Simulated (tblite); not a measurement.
**B3H3Se3 ((HBSe)3 ring): GFN1-xTB (ALPB ch2cl2, electronic temperature 500 K)**

What is the energy change on altering one bond length of B3H3Se3 ((HBSe)3 ring) at GFN1-xTB (ALPB ch2cl2, electronic temperature 500 K)? Input form: an ASE script.

The calculation is run with tblite 0.8.0.

4 further runs of the same task are left out: 4 set aside as unsound or not needed.

### 1 Starting point

The species is B3H3Se3 (9 atoms), meant as a singlet with charge 0. The shape comes from GFN2-xTB, which is rough for such elements, and wasn't checked as a minimum.

Bond lengths: B1–Se3 1.912 Å, Se3–B4 1.911 Å, B4–Se6 1.912 Å, Se6–B7 1.911 Å, B1–Se9 1.912 Å, B7–Se9 1.912 Å, B1–H2 1.170 Å, B4–H5 1.170 Å, B7–H8 1.171 Å. Some angles: B1–Se3–B4 109.8°, Se3–B1–Se9 130.2°, Se3–B4–Se6 130.2°, B4–Se6–B7 109.8°, Se6–B7–Se9 130.3°, B1–Se9–B7 109.7°, H2–B1–Se3 114.9°, H2–B1–Se9 114.9°, Se3–B4–H5 114.9°, H5–B4–Se6 114.9°.

### 2 Energy and forces at GFN1-xTB (ALPB ch2cl2, electronic temperature 500 K)

The input, calc.py:

```python
"""GFN1-xTB energy and gradient with ASE"""
import json
import numpy as np
from ase import Atom, Atoms
from tblite.ase import TBLite
from ase.units import kcal, mol as mol_
from ase.units import Debye

system = Atoms([
    Atom("B", (-0.082160, 0.567620, -1.712260)),
    Atom("H", (-0.139780, 0.935170, -2.822060)),
    Atom("Se", (-0.375640, 1.925400, -0.398700)),
    Atom("B", (-0.267180, 1.166790, 1.351960)),
    Atom("H", (-0.446180, 1.921960, 2.228160)),
    Atom("Se", (0.093110, -0.629620, 1.898610)),
    Atom("B", (0.349710, -1.733970, 0.360000)),
    Atom("H", (0.577880, -2.858100, 0.594640)),
    Atom("Se", (0.290240, -1.295260, -1.500340)),
])
start = system.get_positions()

system.calc = TBLite(
    method="GFN1-xTB",
    guess="eeqbc",
    electronic_temperature=500,
    solvation=("alpb", "ch2cl2"),
)
print(f"E: {system.get_potential_energy() / (kcal / mol_):.6f} kcal/mol")
print(f"Dipole: {np.linalg.norm(system.get_dipole_moment()) / Debye:.4f} D")
for a, q in zip(system, system.get_charges()):
    print(f"{a.symbol}{a.index + 1} {q:+.4f}")
print("Forces (eV/angstrom):")
for a, F in zip(system, system.get_forces()):
    print(f"{a.symbol:<2} {F[0]:11.6f} {F[1]:11.6f} {F[2]:11.6f}")
json.dump(dict(energy=system.get_potential_energy(), forces=system.get_forces().tolist(), dipole=system.get_dipole_moment().tolist(), charges=system.get_charges().tolist(),
               symbols=system.get_chemical_symbols(), start=start.tolist(), final=system.positions.tolist()), open("results.json", "w"))
```

Command:

```sh
$ python calc.py
```

The program printed:

```text
------------------------------------------------------------
  cycle        total energy    energy error   density error
------------------------------------------------------------
      1     -15.97780681683  -1.6075146E+01   4.8585841E-01
      2     -15.97999929005  -2.1924732E-03   2.8599429E-01
      3     -15.97936484094   6.3444911E-04   3.6025541E-02
      4     -15.98033048229  -9.6564135E-04   5.5310293E-03
      5     -15.98035046129  -1.9979003E-05   5.8753209E-05
      6     -15.98035046816  -6.8748633E-09   4.8861807E-05
      7     -15.98035046867  -5.0225069E-10   3.0925957E-05
      8     -15.98035046888  -2.1233504E-10   6.5402866E-07
------------------------------------------------------------

 total:                                   0.007 sec
E: -10027.821315 kcal/mol
Dipole: 0.0036 D
B1 +0.1131
H2 -0.0901
Se3 -0.0229
B4 +0.1131
H5 -0.0901
Se6 -0.0229
B7 +0.1130
H8 -0.0902
Se9 -0.0229
Forces (eV/angstrom):
B     0.028422   -0.172724    0.528205
H    -0.014447    0.118973   -0.353396
Se   -0.092731    0.423188   -0.100091
B     0.091746   -0.364568   -0.405567
H    -0.052724    0.243457    0.279650
Se    0.010440   -0.130238    0.416219
B    -0.103793    0.523685   -0.120040
H     0.072287   -0.353809    0.069502
Se    0.060800   -0.287964   -0.314481
```

Run time: 0.18 s. Hardware: 1 thread of Intel Xeon Platinum 8488C (Sapphire Rapids), shared host.

### 3 The distorted shape

The input, xtb_job.py:

```python
import json
import numpy as np
from ase import Atoms
from tblite.ase import TBLite
from ase.units import Hartree
from ase.units import Debye

atoms = Atoms(
    symbols=["B", "H", "Se", "B", "H", "Se", "B", "H", "Se"],
    positions=[
        [-0.082160, 0.567620, -1.712260],
        [-0.139780, 0.935170, -2.822060],
        [-0.375640, 1.925400, -0.398700],
        [-0.267180, 1.166790, 1.351960],
        [-0.464150, 1.997774, 2.316124],
        [0.093110, -0.629620, 1.898610],
        [0.349710, -1.733970, 0.360000],
        [0.577880, -2.858100, 0.594640],
        [0.290240, -1.295260, -1.500340],
    ],
)
start = atoms.get_positions()

atoms.calc = TBLite(
    method="GFN1-xTB",
    charge=0,
    guess="eeqbc",
    electronic_temperature=500,
    solvation=("alpb", "ch2cl2"),
)
print(f"E: {atoms.get_potential_energy() / Hartree:.6f} Eh")
print(f"Dipole: {np.linalg.norm(atoms.get_dipole_moment()) / Debye:.4f} D")
print("Charges:", np.round(atoms.get_charges(), 4))
print("Forces (eV/angstrom):")
for a, F in zip(atoms, atoms.get_forces()):
    print(f"{a.symbol:<2} {F[0]:11.6f} {F[1]:11.6f} {F[2]:11.6f}")
json.dump(dict(energy=atoms.get_potential_energy(), forces=atoms.get_forces().tolist(), dipole=atoms.get_dipole_moment().tolist(), charges=atoms.get_charges().tolist(),
               symbols=atoms.get_chemical_symbols(), start=start.tolist(), final=atoms.positions.tolist()), open("results.json", "w"))
```

Command:

```sh
$ python xtb_job.py
```

The program printed:

```text
------------------------------------------------------------
  cycle        total energy    energy error   density error
------------------------------------------------------------
      1     -15.97544593645  -1.6064800E+01   4.7867273E-01
      2     -15.97679674331  -1.3508069E-03   2.8380981E-01
      3     -15.97617473884   6.2200447E-04   2.8062577E-02
      4     -15.97702954062  -8.5480178E-04   4.5965498E-03
      5     -15.97704204443  -1.2503808E-05   9.4174737E-04
      6     -15.97704391523  -1.8708010E-06   1.0711551E-04
      7     -15.97704392357  -8.3361833E-09   4.4736295E-05
      8     -15.97704392459  -1.0210037E-09   1.1265247E-05
------------------------------------------------------------

 total:                                   0.007 sec
E: -15.977044 Eh
Dipole: 0.3127 D
Charges: [ 0.1151 -0.0887 -0.0208  0.1172 -0.106  -0.0208  0.115  -0.0888 -0.022 ]
Forces (eV/angstrom):
B     0.035607   -0.210829    0.531257
H    -0.016335    0.128018   -0.340407
Se   -0.106633    0.482062   -0.015908
B    -0.194145    0.842599    0.994570
H     0.262584   -1.089374   -1.266065
Se   -0.006254   -0.056071    0.486061
B    -0.104883    0.531424   -0.158113
H     0.069717   -0.342308    0.080269
Se    0.060342   -0.285520   -0.311663
```

Run time: 0.2 s. Hardware: 1 thread of Intel Xeon Platinum 8488C (Sapphire Rapids), shared host.

### 4 What came out

Level: GFN1-xTB (ALPB ch2cl2, electronic temperature 500 K).

```
                                                         quantity         value
                                        first shape: total energy  -15.98035 Eh
                                       first shape: dipole moment        0.00 D
                            first shape: largest force on an atom    0.556 eV/Å
                                    distorted shape: total energy  -15.97704 Eh
                                   distorted shape: dipole moment        0.31 D
                        distorted shape: largest force on an atom    1.691 eV/Å
energy change with the B4–H5 bond stretched from 1.170 to 1.288 Å      0.090 eV
```

**Reading.** With the B4–H5 bond stretched from 1.170 to 1.288 Å the energy rises by 0.09 eV (2.1 kcal/mol). The first shape isn't relaxed at this level, so the change isn't measured from a minimum. The largest force (first shape) is 0.56 eV/Å: the shape isn't a stationary point for this species at this level.
